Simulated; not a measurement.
**C3H6Se: rigid scan of one bond length**

A script is to give a rigid scan of one bond length; the system is C3H6Se.

All numbers are computed with an electronic-structure code through its Python package. Level of theory: PBE/def2-SVP.

## (1) The system

Bond lengths: C1–C2 1.523 Å, C2–C3 1.494 Å, C3–Se4 1.794 Å, C1–H5 1.111 Å, C1–H6 1.110 Å, C1–H7 1.111 Å, C2–H8 1.110 Å, C2–H9 1.111 Å, C3–H10 1.085 Å. Angles (14 of 15 angles, heavy atoms first): C1–C2–C3 110.4°, C2–C3–Se4 111.6°, C1–C2–H8 109.6°, C1–C2–H9 109.5°, C3–C2–H8 109.0°, C3–C2–H9 109.6°, C2–C1–H5 110.3°, C2–C1–H6 109.5°, C2–C1–H7 110.3°, C2–C3–H10 120.6°, Se4–C3–H10 127.8°, H8–C2–H9 108.8°, H5–C1–H6 108.7°, H5–C1–H7 109.3°.

The script holds or builds the structure itself.

## (2) The script

The input, scan_c3h6se.py:

```python
'''Potential curve of C3H6Se along one bond.'''

import warnings

import dft
from ase import Atoms
import numpy as np


def main() -> None:
    warnings.simplefilter('ignore', dft.DeckWarning)

    atoms = Atoms(['C', 'C', 'C', 'Se', 'H', 'H', 'H', 'H', 'H', 'H'], positions=[
        [-0.9257, 0.6422, -0.0642],
        [-0.0935, -0.6291, -0.1665],
        [1.2674, -0.4082, 0.4091],
        [2.1449, 0.8973, -0.4532],
        [-1.0455, 0.9403, 0.9996],
        [-1.9319, 0.4631, -0.4983],
        [-0.4388, 1.4688, -0.625],
        [0.0081, -0.9221, -1.2327],
        [-0.6009, -1.4505, 0.3833],
        [1.6159, -1.0019, 1.2478],
    ])
    system = dft.Crystal.molecule_from_ase(atoms)

    symbols = [site.symbol for site in system.cartesian_sites]
    start = np.array([site.position_ang for site in system.cartesian_sites])
    axis = (start[8] - start[1]) / np.linalg.norm(start[8] - start[1])
    moving = [8]
    lengths, energies = [0.978, 1.022, 1.067, 1.111, 1.155, 1.2, 1.244, 1.311], []
    for length in lengths:
        xyz = start.copy()
        xyz[moving] += (length - np.linalg.norm(start[8] - start[1])) * axis
        point = dft.Crystal.molecule()
        for symbol, place in zip(symbols, xyz):
            point = point.atom(symbol, place.tolist())
        job = (
            point.calculation()
            .basis(gaussian='def2-SVP')
            .functional('PBE')
        )
        data = job.run(threads=1).report
        energies.append(data['free_energy_ev'])
        print(f'r = {length:6.3f} A  E = {energies[-1]:.5f} eV  <S^2> = {abs(data["mean_field"]["state"]["spin_squared"]):.3f}')

    # quartic fit about the minimum
    fit = np.polynomial.Polynomial.fit(lengths, np.array(energies) - min(energies), 4).convert()
    roots = [r.real for r in fit.deriv().roots() if abs(r.imag) < 1e-9 and fit.deriv(2)(r.real) > 0]
    r_e = min(roots, key=lambda r: abs(r - lengths[int(np.argmin(energies))]))
    print(f'minimum of the fit at {r_e:.4f} A, force constant {fit.deriv(2)(r_e):.2f} eV/A^2')


if __name__ == '__main__':
    main()
```

## (3) The calls as engine input

The engine receives this input (first run):

```yaml
crystal:
  periodic: [false, false, false]
  atoms:
    - { symbol: C, position_ang: [-0.9257, 0.6422, -0.0642] }
    - { symbol: C, position_ang: [-0.0935, -0.6291, -0.1665] }
    - { symbol: C, position_ang: [1.2674, -0.4082, 0.4091] }
    - { symbol: Se, position_ang: [2.1449, 0.8973, -0.4532] }
    - { symbol: H, position_ang: [-1.0455, 0.9403, 0.9996] }
    - { symbol: H, position_ang: [-1.9319, 0.4631, -0.4983] }
    - { symbol: H, position_ang: [-0.4388, 1.4688, -0.625] }
    - { symbol: H, position_ang: [0.0081, -0.9221, -1.2327] }
    - { symbol: H, position_ang: [-0.5401379261453154, -1.352135854426019, 0.31746044894500275] }
    - { symbol: H, position_ang: [1.6159, -1.0019, 1.2478] }
basis:
  gaussian:
    orbitals: def2-SVP
hamiltonian:
  xc: pbe
```

## (4) Launch

On the command line:

```console
$ python scan_c3h6se.py
```

Output:

```text
r =  0.978 A  E = -68532.46966 eV  <S^2> = 0.000
r =  1.022 A  E = -68532.68499 eV  <S^2> = 0.000
r =  1.067 A  E = -68532.80204 eV  <S^2> = 0.000
r =  1.111 A  E = -68532.83802 eV  <S^2> = 0.000
r =  1.155 A  E = -68532.81408 eV  <S^2> = 0.000
r =  1.200 A  E = -68532.74213 eV  <S^2> = 0.000
r =  1.244 A  E = -68532.63662 eV  <S^2> = 0.000
r =  1.311 A  E = -68532.42855 eV  <S^2> = 0.000
minimum of the fit at 1.1134 A, force constant 30.53 eV/A^2
```

Run time: 24 s. Hardware: 1 thread of Arm Neoverse V2, shared host; peak memory 0.21 GiB.

## (5) Inputs of later runs

The engine's inputs for some of the other runs:

Run 2, against run 1:

```diff
@@ -12 +12 @@
-    - { symbol: H, position_ang: [-0.5401379261453154, -1.352135854426019, 0.31746044894500275] }
+    - { symbol: H, position_ang: [-0.560232065971894, -1.3846650748705434, 0.3392337206766798] }
```

Run 4, against run 1:

```diff
@@ -12 +12 @@
-    - { symbol: H, position_ang: [-0.5401379261453154, -1.352135854426019, 0.31746044894500275] }
+    - { symbol: H, position_ang: [-0.6008770306211098, -1.4504628162242403, 0.3832751112248446] }
```

Run 8, against run 1:

```diff
@@ -12 +12 @@
-    - { symbol: H, position_ang: [-0.5401379261453154, -1.352135854426019, 0.31746044894500275] }
+    - { symbol: H, position_ang: [-0.6922140298328308, -1.5983229091538966, 0.48224452818701286] }
```

## (6) Run by run

The 8 runs, in the order started:

```tsv
run	distance (Å)	energy from run 4 (eV)	SCF cycles	CPU time (s)
1	0.98	0.3684	24	3.2
2	1.02	0.1530	24	3.1
3	1.07	0.0360	24	3
4	1.11	0.0000	24	3.1
5	1.16	0.0239	24	3.2
6	1.20	0.0959	24	2.9
7	1.24	0.2014	22	2.8
8	1.31	0.4095	18	2.6
```

## (7) What came out

| quantity | value |
| --- | --- |
| bond length at the fit's minimum | 1.1134 Å |
| runs compared | 8 |
| range of energy | 0.409 eV |
| lowest point, distance (Å) | 1.11 |

**Reading.** The curve has its lowest point inside the range, at 1.11. The ends stand 0.368 and 0.409 eV above it. The distance scanned is the script's pair 1, 8. The rest of the molecule is held rigid at a force-field or estimated start geometry, and the basis set is modest; single-reference methods fail as a bond breaks. The orbitals are restricted, so S² is zero by construction.
